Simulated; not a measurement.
**BGeH3S: search for lower mean-field states from a Python script**

A script is to give a search for lower mean-field states; the system is BGeH3S. SMILES: [BH]1[S][GeH2]1.

Computed with an electronic-structure code, driven from Python. Level of theory: Hartree-Fock/def2-SVP.

### Step 1. The structure

Bond lengths: B1–S2 1.896 Å, B1–Ge3 2.105 Å, S2–Ge3 2.089 Å, B1–H4 1.152 Å, Ge3–H5 1.562 Å, Ge3–H6 1.561 Å. Angles: B1–S2–Ge3 63.5°, S2–B1–Ge3 62.7°, S2–B1–H4 146.7°, Ge3–B1–H4 133.6°, B1–Ge3–S2 53.8°, B1–Ge3–H5 114.2°, B1–Ge3–H6 115.3°, S2–Ge3–H5 113.0°, S2–Ge3–H6 113.7°, H5–Ge3–H6 125.5°.

The script holds or builds the structure itself.

### Step 2. Script

states_bgeh3s.py reads:

```python
"""Does a wider search find a lower mean-field state of BGeH3S?"""

import dft as az
import numpy as np

SETTINGS = {
    "basis_set": "def2-SVP",
    "functional": "HF",
}

GEOMETRY = """
B    -0.73540   -1.06320   -0.00480
S     1.05860   -1.14970    0.60370
Ge    0.34360    0.74170    0.08000
H    -1.52760   -1.48100   -0.72870
H     0.87760    1.23450   -1.30290
H     0.02520    1.65370    1.30650
"""


def main() -> None:
    system = az.Crystal.molecule()
    for line in GEOMETRY.strip().splitlines():
        symbol, *xyz = line.split()
        system = system.atom(symbol, [float(v) for v in xyz])
    symbols = [site.symbol for site in system.cartesian_sites]

    start = np.array([site.position_ang for site in system.cartesian_sites])
    for factor in [1.0, 1.3]:
        xyz = (start - start.mean(axis=0)) * factor
        scaled = az.Crystal.molecule()
        for symbol, place in zip(symbols, xyz):
            scaled = scaled.atom(symbol, place.tolist())
        model = (
            scaled.calculation()
            .basis(gaussian=SETTINGS["basis_set"])
            .functional(SETTINGS["functional"])
            .spin("collinear")
        )
        for search in ("off", "standard"):
            try:
                data = model.scf(lower_state_search=search).run().report
            except az.DftError as error:
                print(f"x{factor} search {search}: {type(error).__name__}")
                continue
            state = data["mean_field"]["state"]
            print(f"all distances x{factor}, search {search:8s} E = {data['free_energy_ev']:.5f} eV  <S^2> = {abs(state['spin_squared']):.3f}  other states met: {len(data['mean_field']['others'])}")


if __name__ == "__main__":
    main()
```

### Step 3. The input behind the calls

The package turns the script's settings into the engine's input (first run):

```yaml
crystal:
  periodic: [false, false, false]
  atoms:
    - { symbol: B, position_ang: [-0.7424000000000001, -1.0525333333333333, 0.0029000000000000033] }
    - { symbol: S, position_ang: [1.0516, -1.1390333333333333, 0.6114] }
    - { symbol: Ge, position_ang: [0.3366, 0.7523666666666667, 0.0877] }
    - { symbol: H, position_ang: [-1.5346, -1.4703333333333335, -0.721] }
    - { symbol: H, position_ang: [0.8706, 1.2451666666666665, -1.2952] }
    - { symbol: H, position_ang: [0.01820000000000001, 1.6643666666666665, 1.3142] }
basis:
  gaussian:
    orbitals: def2-SVP
hamiltonian:
  xc: hf
magnetization:
  spin_polarized: true
scf:
  lower_state_search: "off"
```

### Step 4. Launch

Run with:

```console
$ python states_bgeh3s.py
```

Standard output:

```text
all distances x1.0, search off      E = -67997.81790 eV  <S^2> = 0.000  other states met: 0
all distances x1.0, search standard E = -67997.81790 eV  <S^2> = 0.000  other states met: 0
all distances x1.3, search off      E = -67990.44716 eV  <S^2> = 0.000  other states met: 0
all distances x1.3, search standard E = -67991.10383 eV  <S^2> = 1.155  other states met: 9
```

Run time: 23 s. Hardware: 1 thread of Arm Neoverse V1, shared host; peak memory 0.29 GiB.

### Step 5. What changed from run to run

The engine's inputs for the other runs:

Run 2, against run 1:

```diff
@@ -18 +18 @@
-  lower_state_search: "off"
+  lower_state_search: standard
```

Run 3, against run 1:

```diff
@@ -4,6 +4,6 @@
-    - { symbol: B, position_ang: [-0.7424000000000001, -1.0525333333333333, 0.0029000000000000033] }
-    - { symbol: S, position_ang: [1.0516, -1.1390333333333333, 0.6114] }
-    - { symbol: Ge, position_ang: [0.3366, 0.7523666666666667, 0.0877] }
-    - { symbol: H, position_ang: [-1.5346, -1.4703333333333335, -0.721] }
-    - { symbol: H, position_ang: [0.8706, 1.2451666666666665, -1.2952] }
-    - { symbol: H, position_ang: [0.01820000000000001, 1.6643666666666665, 1.3142] }
+    - { symbol: B, position_ang: [-0.9651200000000001, -1.3682933333333334, 0.0037700000000000043] }
+    - { symbol: S, position_ang: [1.36708, -1.4807433333333333, 0.7948200000000001] }
+    - { symbol: Ge, position_ang: [0.43758, 0.9780766666666668, 0.11401] }
+    - { symbol: H, position_ang: [-1.99498, -1.9114333333333335, -0.9373] }
+    - { symbol: H, position_ang: [1.13178, 1.6187166666666666, -1.68376] }
+    - { symbol: H, position_ang: [0.023660000000000014, 2.1636766666666665, 1.70846] }
```

Run 4, against run 1:

```diff
@@ -4,6 +4,6 @@
-    - { symbol: B, position_ang: [-0.7424000000000001, -1.0525333333333333, 0.0029000000000000033] }
-    - { symbol: S, position_ang: [1.0516, -1.1390333333333333, 0.6114] }
-    - { symbol: Ge, position_ang: [0.3366, 0.7523666666666667, 0.0877] }
-    - { symbol: H, position_ang: [-1.5346, -1.4703333333333335, -0.721] }
-    - { symbol: H, position_ang: [0.8706, 1.2451666666666665, -1.2952] }
-    - { symbol: H, position_ang: [0.01820000000000001, 1.6643666666666665, 1.3142] }
+    - { symbol: B, position_ang: [-0.9651200000000001, -1.3682933333333334, 0.0037700000000000043] }
+    - { symbol: S, position_ang: [1.36708, -1.4807433333333333, 0.7948200000000001] }
+    - { symbol: Ge, position_ang: [0.43758, 0.9780766666666668, 0.11401] }
+    - { symbol: H, position_ang: [-1.99498, -1.9114333333333335, -0.9373] }
+    - { symbol: H, position_ang: [1.13178, 1.6187166666666666, -1.68376] }
+    - { symbol: H, position_ang: [0.023660000000000014, 2.1636766666666665, 1.70846] }
@@ -18 +18 @@
-  lower_state_search: "off"
+  lower_state_search: standard
```

### Step 6. The runs side by side

One row for each of the 4 runs:

| run | search | energy from run 2 (eV) | <S²> | SCF cycles | CPU time (s) |
| --- | --- | --- | --- | --- | --- |
| 1 | off | 0.0000 | 0.00 | 11 | 0.92 |
| 2 | standard | 0.0000 | 0.00 | 36 | 2.3 |
| 3 | off | 7.3707 | 0.00 | 16 | 1.1 |
| 4 | standard | 6.7141 | 1.15 | 418 | 18 |

### Step 7. Outcome

| quantity | value |
| --- | --- |
| lower state found by the search | 0.657 eV lower at distances × 1.3 |
| runs compared | 4 |

What this shows: Where bonds are stretched, a single start can end above the lowest mean-field state, which breaks spin symmetry. In CPU time, run 4 cost about 19 times as much as run 1. Notes:
- The count of other states can hold repeated and symmetry-equivalent ends of the search; scaling all distances is a test, and for more than two atoms no physical path.
- The geometry comes from a force field and isn't relaxed at this level.
